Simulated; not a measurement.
**HfCl4 (SMILES [Cl][Hf]([Cl])([Cl])[Cl]): a chain of runs**

Wanted: a geometry optimisation (singlet HfCl4, B3LYP/def2-SVP), then a geometry optimisation (doublet [HfCl4]+, UB3LYP/def2-SVP), then a geometry optimisation (doublet [HfCl4]−, UB3LYP/def2-SVP), then a geometry optimisation (doublet HfCl3, UB3LYP/def2-SVP) of Cl4Hf and its partners. 

The calculation is run with an electronic-structure code.

## Step 1: Starting point

HfCl4 has 5 atoms, charge 0, and is taken as a singlet. SMILES: `[Cl][Hf]([Cl])([Cl])[Cl]`. Geometry: relaxed at PBE0-D4/def2-TZVP. The run starts from this shape.

Bond lengths: Cl1–Hf2 2.318 Å, Hf2–Cl3 2.318 Å, Hf2–Cl4 2.318 Å, Hf2–Cl5 2.318 Å. Angles: Cl1–Hf2–Cl3 109.5°, Cl1–Hf2–Cl4 109.5°, Cl1–Hf2–Cl5 109.5°, Cl3–Hf2–Cl4 109.5°, Cl3–Hf2–Cl5 109.5°, Cl4–Hf2–Cl5 109.5°.

## Step 2: A structure relaxation at B3LYP/def2-SVP (core potential, paw set gaussian, start density atoms) (run 1)

The input, in.yaml:

```yaml
crystal:
  periodic: [false, false, false]
  atoms:
    - {symbol: Cl, position_ang: [-0.049920, -0.218520, 2.307050]}
    - {symbol: Hf, position_ang: [0.000120, -0.000030, 0.000030]}
    - {symbol: Cl, position_ang: [1.506260, -1.521760, -0.888040]}
    - {symbol: Cl, position_ang: [-2.112190, -0.411630, -0.860750]}
    - {symbol: Cl, position_ang: [0.655730, 2.151940, -0.558290]}
basis:
  gaussian:
    orbitals: def2-SVP
hamiltonian:
  xc: {name: B3LYP}
relax: {}
```

The run is started by

```
$ dft run in.yaml --threads 1 --pin off --max-ram 3480MiB --events-out events.jsonl --progress --plain --runs-dir runs
```

The log of the run:

```text
Warning: RAYON_NUM_THREADS=1 ignored (pool sized by the plan → 1); use --threads N
The last accepted step is kept in runs//last_step.txt (removed where the run ends without a failure and the disk answers)
[... 34 lines left out ...]
Total energy: -51392.52008146 eV, -1888.6402778926 hartree
[... 5 lines left out ...]
Dipole moment:     0.000003    -0.000001     0.000001 e Å
```

Run time: 27 s. Hardware: 1 thread of Intel Xeon Platinum 8259CL at 2.50GHz (Skylake/Cascade Lake), shared host; peak memory 0.27 GiB.

Steps, from the record of the run:

```
step  energy from the first frame kept (eV)  largest force (eV/Å)
   1                                 0.0000                0.4712
   2                                -0.0170                0.2267
   3                                -0.0229                0.0052
```

After the run. Bond lengths: Cl1–Hf2 2.342 Å, Hf2–Cl3 2.342 Å, Hf2–Cl4 2.342 Å, Hf2–Cl5 2.342 Å. Angles: Cl1–Hf2–Cl3 109.5°, Cl1–Hf2–Cl4 109.5°, Cl1–Hf2–Cl5 109.5°, Cl3–Hf2–Cl4 109.5°, Cl3–Hf2–Cl5 109.5°, Cl4–Hf2–Cl5 109.5°.

## Step 3: The doublet cation: a geometry optimisation at UB3LYP/def2-SVP (core potential, paw set gaussian, start density atoms) (run 2)

The input, molecule.yaml:

```yaml
crystal:
  periodic: [false, false, false]
  atoms:
    - {symbol: Cl, position_ang: [-0.049920, -0.218520, 2.307050]}
    - {symbol: Hf, position_ang: [0.000120, -0.000030, 0.000030]}
    - {symbol: Cl, position_ang: [1.506260, -1.521760, -0.888040]}
    - {symbol: Cl, position_ang: [-2.112190, -0.411630, -0.860750]}
    - {symbol: Cl, position_ang: [0.655730, 2.151940, -0.558290]}
basis:
  gaussian:
    orbitals: def2-SVP
total_charge: 1
magnetization:
  spin_polarized: true
  initial_magnetization: 1
hamiltonian:
  xc: {name: B3LYP}
relax: {}
```

The run is started by

```
$ dft run molecule.yaml --threads 1 --pin off --max-ram 3480MiB --events-out events.jsonl --progress --plain --runs-dir runs
```

The log of the run, shortened:

```text
Warning: RAYON_NUM_THREADS=1 ignored (pool sized by the plan → 1); use --threads N
[... 1 set-up line as earlier in the session ...]
[... 49 lines left out ...]
Total energy: -51381.13012460 eV, -1888.2217046981 hartree
[... 5 lines left out ...]
Dipole moment:    -0.000037     0.000019    -0.000005 e Å
```

Wall time 4.1 min (1 thread of Intel Xeon Platinum 8259CL at 2.50GHz (Skylake/Cascade Lake), shared host); peak memory 0.54 GiB.

Step by step:

| step | energy from the first frame kept (eV) | largest force (eV/Å) |
| --- | --- | --- |
| 1 | 0.0000 | 0.6774 |
| 2 | -0.0492 | 0.2945 |
| 3 | -0.0608 | 0.0052 |
| 4 | -0.0608 | 0.0006 |

After the run. Bond lengths: Cl1–Hf2 2.354 Å, Hf2–Cl3 2.354 Å, Hf2–Cl4 2.354 Å, Hf2–Cl5 2.354 Å. Angles: Cl1–Hf2–Cl3 107.4°, Cl1–Hf2–Cl4 107.4°, Cl1–Hf2–Cl5 113.7°, Cl3–Hf2–Cl4 113.7°, Cl3–Hf2–Cl5 107.4°, Cl4–Hf2–Cl5 107.4°.

## Step 4: The doublet anion: a structure relaxation at UB3LYP/def2-SVP (core potential, paw set gaussian, start density atoms) (run 3)

The input, job.yaml:

```yaml
crystal:
  periodic: [false, false, false]
  atoms:
    - symbol: Cl
      position_ang: [-0.049920, -0.218520, 2.307050]
    - symbol: Hf
      position_ang: [0.000120, -0.000030, 0.000030]
    - symbol: Cl
      position_ang: [1.506260, -1.521760, -0.888040]
    - symbol: Cl
      position_ang: [-2.112190, -0.411630, -0.860750]
    - symbol: Cl
      position_ang: [0.655730, 2.151940, -0.558290]
basis:
  gaussian:
    orbitals: def2-SVP
total_charge: -1
magnetization:
  spin_polarized: true
  initial_magnetization: 1
hamiltonian:
  xc: {name: B3LYP}
relax: {}
```

The run is started by

```
$ dft run job.yaml --threads 1 --pin off --max-ram 3480MiB --events-out events.jsonl --progress --plain --runs-dir runs
```

The log of the run, shortened:

```text
Warning: RAYON_NUM_THREADS=1 ignored (pool sized by the plan → 1); use --threads N
[... 1 set-up line as earlier in the session ...]
[... 81 lines left out ...]
Total energy: -51393.69422464 eV, -1888.6834268582 hartree
[... 5 lines left out ...]
Dipole moment:     0.000005    -0.000002     0.000000 e Å
```

It took 3.7 min on 1 thread of Intel Xeon Platinum 8259CL at 2.50GHz (Skylake/Cascade Lake), shared host; peak memory 0.43 GiB.

Step by step:

```csv
step,energy from the first frame kept (eV),largest force (eV/Å)
1,0.0000,2.2867
2,-0.5881,0.4472
3,-0.6328,0.0320
4,-0.6345,0.0017
5,-0.6379,0.0827
6,-0.8451,0.3215
7,-1.0213,0.2431
8,-1.0936,0.0405
9,-1.0952,0.0125
10,-1.0954,0.0018
```

After the run. Bond lengths: Cl1–Hf2 2.439 Å, Hf2–Cl3 2.439 Å, Hf2–Cl4 2.439 Å, Hf2–Cl5 2.439 Å. Angles: Cl1–Hf2–Cl3 95.9°, Cl1–Hf2–Cl4 95.9°, Cl1–Hf2–Cl5 142.7°, Cl3–Hf2–Cl4 142.7°, Cl3–Hf2–Cl5 95.9°, Cl4–Hf2–Cl5 95.9°.

## Step 5: HfCl3: a geometry optimisation at UB3LYP/def2-SVP (core potential, paw set gaussian, start density atoms) (run 4)

The input, input.yaml:

```yaml
crystal:
  periodic: [false, false, false]
  atoms:
    - {symbol: Cl, position_ang: [-0.049920, -0.218520, 2.307050]}
    - {symbol: Hf, position_ang: [0.000120, -0.000030, 0.000030]}
    - {symbol: Cl, position_ang: [1.506260, -1.521760, -0.888040]}
    - {symbol: Cl, position_ang: [0.655730, 2.151940, -0.558290]}
basis:
  gaussian:
    orbitals: def2-SVP
magnetization:
  spin_polarized: true
  initial_magnetization: 1
hamiltonian:
  xc: {name: B3LYP}
relax: {}
```

The run is started by

```
$ dft run input.yaml --threads 1 --pin off --max-ram 3480MiB --events-out events.jsonl --progress --plain --runs-dir runs
```

The log of the run, shortened:

```text
Warning: RAYON_NUM_THREADS=1 ignored (pool sized by the plan → 1); use --threads N
[... 1 set-up line as earlier in the session ...]
[... 47 lines left out ...]
Total energy: -38870.13211452 eV, -1428.4510080867 hartree
[... 4 lines left out ...]
Dipole moment:    -0.000741    -0.000161    -0.000115 e Å
```

Run time: 59 s. Hardware: 1 thread of Intel Xeon Platinum 8259CL at 2.50GHz (Skylake/Cascade Lake), shared host; peak memory 0.29 GiB.

Step by step:

```
step  energy from the first frame kept (eV)  largest force (eV/Å)
   1                                 0.0000                0.5645
   2                                -0.2395                0.8292
   3                                -0.3647                0.3166
   4                                -0.3991                0.0178
   5                                -0.3993                0.0014
```

After the run. Bond lengths: Cl1–Hf2 2.349 Å, Hf2–Cl3 2.349 Å, Hf2–Cl4 2.349 Å. Angles: Cl1–Hf2–Cl3 120.0°, Cl1–Hf2–Cl4 120.0°, Cl3–Hf2–Cl4 120.0°.

## Step 6: Summary of results

```
                                                               quantity           value
                         run 1, B3LYP/def2-SVP: total energy at the end  -1888.64028 Eh
                                   run 1, B3LYP/def2-SVP: dipole moment          0.00 D
                                doublet cation: total energy at the end  -1888.22170 Eh
                                                   doublet cation: ⟨S²⟩           0.758
                                 doublet anion: total energy at the end  -1888.68343 Eh
                                                    doublet anion: ⟨S²⟩           0.751
                                         HfCl3: total energy at the end  -1428.45101 Eh
                                                   HfCl3: dipole moment          0.00 D
                                                            HfCl3: ⟨S²⟩           0.751
 adiabatic electron affinity (to the doublet anion, no zero-point term)        1.174 eV
adiabatic ionisation energy (to the doublet cation, no zero-point term)       11.390 eV
```

What this shows: The adiabatic electron affinity (to the doublet anion, no zero-point term) is 1.17 eV (27 kcal/mol). The adiabatic ionisation energy (to the doublet cation, no zero-point term) is 11.39 eV (263 kcal/mol). The optimisation (run 1, B3LYP/def2-SVP) took 2 steps and changed the energy by -0.023 eV. The optimisation (doublet cation) took 3 steps and changed the energy by -0.061 eV. The optimisation (doublet anion) took 9 steps and changed the energy by -1.095 eV. The optimisation (HfCl3) took 4 steps and changed the energy by -0.399 eV.
